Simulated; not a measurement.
**Si2H4F2 (SMILES F[SiH](F)[SiH3]) at r2SCAN/cc-pVDZ**

Aim: the electronic atomisation energy of Si2H4F2 at r2SCAN/cc-pVDZ, from 4 runs. 

The results are computed with an electronic-structure code.

50 further runs of the same task are left out: 50 set aside as unsound or not needed.

### 1 The molecule

Si2H4F2 has 8 atoms, charge 0, and is taken as a singlet. As SMILES, `F[SiH](F)[SiH3]`. The coordinates come from a PBE0-D4/def2-TZVP relaxation.

Bond lengths: F1–Si2 1.593 Å, Si2–F3 1.593 Å, Si2–Si4 2.342 Å, Si2–H5 1.482 Å, Si4–H6 1.486 Å, Si4–H7 1.486 Å, Si4–H8 1.485 Å. Some angles: F1–Si2–F3 107.0°, F1–Si2–Si4 109.5°, F3–Si2–Si4 109.5°, F1–Si2–H5 107.3°, F3–Si2–H5 107.3°, Si4–Si2–H5 115.9°, Si2–Si4–H6 109.0°, Si2–Si4–H7 109.1°, Si2–Si4–H8 110.0°, H6–Si4–H7 109.2°.

### 2 A single-point energy at r2SCAN/cc-pVDZ

The input, job.yaml:

```yaml
basis:
  gaussian:
    orbitals: cc-pVDZ
crystal:
  periodic: [false, false, false]
  atoms:
    - {symbol: F, position_ang: [0.971900, -1.046400, 1.729500]}
    - {symbol: Si, position_ang: [1.061800, -0.320500, 0.314000]}
    - {symbol: F, position_ang: [1.618700, -1.392500, -0.725000]}
    - {symbol: Si, position_ang: [-1.075200, 0.372800, -0.346900]}
    - {symbol: H, position_ang: [2.081000, 0.748800, 0.431800]}
    - {symbol: H, position_ang: [-1.595200, 1.352300, 0.642900]}
    - {symbol: H, position_ang: [-0.983200, 1.025300, -1.679300]}
    - {symbol: H, position_ang: [-1.987700, -0.796800, -0.422700]}
hamiltonian:
  xc: {name: r2SCAN}
accuracy: high
output: {orbitals: {seedname: orbitals}}
```

The run is started by

```
$ dft run job.yaml --threads 1 --pin off --max-ram 3480MiB --events-out events.jsonl --progress --plain --runs-dir runs
```

Standard output:

```text
Warning: RAYON_NUM_THREADS=1 ignored (pool sized by the plan → 1); use --threads N
Functional definition: r2SCAN
  name "r2SCAN"
  parameter k0 = 0.174
  parameter k1 = 0.065
  parameter a1 = 4.9479
  exchange = r2scan_x(k0 = k0, k1 = k1, a1 = a1)
  correlation = r2scan_c
1906 factors; integrals over basis functions are off by at most 3.9e-9 eV
mean field evaluation 1: about -21250.7025 eV, gradient 3.9e1 eV
mean field evaluation 2: about -21246.3863 eV, gradient 6.6e1 eV
mean field evaluation 4: about -21253.0562 eV, gradient 9.9e-1 eV
mean field evaluation 8: about -21253.0546 eV, gradient 1.5e-2 eV
mean field evaluation 16: about -21253.0546 eV, gradient 1.3e-6 eV
mean field -21253.05458410 eV, -781.0353501279 hartree, gradient 3.6e-8 eV, S^2 0.000000; 0 other end points of the search recorded, 0 dependent functions left out
reference -21253.05458493 eV, -781.0353501584 hartree; 25, 25 occupied and 59, 59 virtual orbitals, 1906 factors
Total energy: -21253.05458493 eV, -781.0353501584 hartree
```

It took 6.3 s on 1 thread of Intel Xeon 6975P-C (Granite Rapids), shared host; peak memory 0.28 GiB.

### 3 The F atom

The input, molecule.yaml:

```yaml
crystal:
  periodic: [false, false, false]
  atoms:
    - {symbol: F, position_ang: [0.000000, 0.000000, 0.000000]}
basis:
  gaussian: {orbitals: cc-pVDZ}
total_charge: 0
hamiltonian: {xc: {name: r2SCAN}}
magnetization: {spin_polarized: true, initial_magnetization: 1}
accuracy: high
```

The run is started by

```
$ dft run molecule.yaml --threads 1 --pin off --max-ram 3480MiB --events-out events.jsonl --progress --plain --runs-dir runs
```

Standard output:

```text
Warning: RAYON_NUM_THREADS=1 ignored (pool sized by the plan → 1); use --threads N
[... 7 set-up lines as earlier in the session ...]
96 factors; integrals over basis functions are off by at most 1.1e-8 eV
mean field evaluation 1: about -2712.5041 eV, gradient 6.1e0 eV
mean field evaluation 2: about -2712.5701 eV, gradient 3.0e0 eV
mean field evaluation 4: about -2712.5966 eV, gradient 1.0e-2 eV
mean field evaluation 8: about -2712.5978 eV, gradient 3.4e-4 eV
mean field -2712.59775142 eV, -99.6861286998 hartree, gradient 6.0e-9 eV, S^2 0.751262; 0 other end points of the search recorded, 0 dependent functions left out
reference -2712.59775152 eV, -99.6861287037 hartree; 5, 4 occupied and 9, 10 virtual orbitals, 96 factors
Total energy: -2712.59775152 eV, -99.6861287037 hartree
```

It took 0.59 s on 1 thread of Intel Xeon 6975P-C (Granite Rapids), shared host.

### 4 The H atom

The input, run.yaml:

```yaml
basis:
  gaussian: {orbitals: cc-pVDZ}
crystal:
  periodic: [false, false, false]
  atoms:
    - {symbol: H, position_ang: [0.000000, 0.000000, 0.000000]}
magnetization: {spin_polarized: true, initial_magnetization: 1}
hamiltonian: {xc: {name: r2SCAN}}
accuracy: high
```

Run the same way, it converges to -0.49921 Eh (log not shown).

### 5 The Si atom, same level

The input, in.yaml:

```yaml
crystal:
  periodic: [false, false, false]
  atoms:
    - symbol: Si
      position_ang: [0.000000, 0.000000, 0.000000]
basis:
  gaussian:
    orbitals: cc-pVDZ
magnetization:
  spin_polarized: true
  initial_magnetization: 2
hamiltonian:
  xc: r2scan
accuracy: high
```

The run is started by

```
$ dft run in.yaml --threads 1 --pin off --max-ram 3480MiB --events-out events.jsonl --progress --plain --runs-dir runs
```

Standard output:

```text
Warning: RAYON_NUM_THREADS=1 ignored (pool sized by the plan → 1); use --threads N
[... 7 set-up lines as earlier in the session ...]
144 factors; integrals over basis functions are off by at most 3.2e-9 eV
mean field evaluation 1: about -7873.2209 eV, gradient 2.5e0 eV
mean field evaluation 2: about -7873.3082 eV, gradient 7.0e-1 eV
mean field evaluation 4: about -7873.3104 eV, gradient 2.4e-1 eV
mean field evaluation 8: about -7873.3110 eV, gradient 3.8e-4 eV
mean field evaluation 16: about -7873.1241 eV, gradient 3.5e0 eV
mean field evaluation 32: about -7873.3147 eV, gradient 1.3e-1 eV
mean field -7873.31098853 eV, -289.3388421065 hartree, gradient 9.6e-9 eV, S^2 2.007331; 2 other end points of the search recorded, 0 dependent functions left out
reference -7873.31099034 eV, -289.3388421730 hartree; 8, 6 occupied and 10, 12 virtual orbitals, 144 factors
Total energy: -7873.31099034 eV, -289.3388421730 hartree
```

It took 1.6 s on 1 thread of Intel Xeon 6975P-C (Granite Rapids), shared host; peak memory 0.14 GiB.

### 6 What came out

At r2SCAN/cc-pVDZ:

```
                     quantity          value
       molecule: total energy  -781.03535 Eh
        molecule: HOMO energy       -7.56 eV
        molecule: LUMO energy       -0.68 eV
      molecule: HOMO–LUMO gap        6.88 eV
         F atom: total energy   -99.68613 Eh
                 F atom: ⟨S²⟩          0.751
         H atom: total energy    -0.49921 Eh
                 H atom: ⟨S²⟩          0.750
        Si atom: total energy  -289.33884 Eh
                Si atom: ⟨S²⟩          2.007
electronic atomisation energy      26.900 eV
```

**Reading.** Taking the molecule apart into free atoms costs 26.90 eV (2596 kJ/mol), before zero-point energy and without spin-orbit coupling.
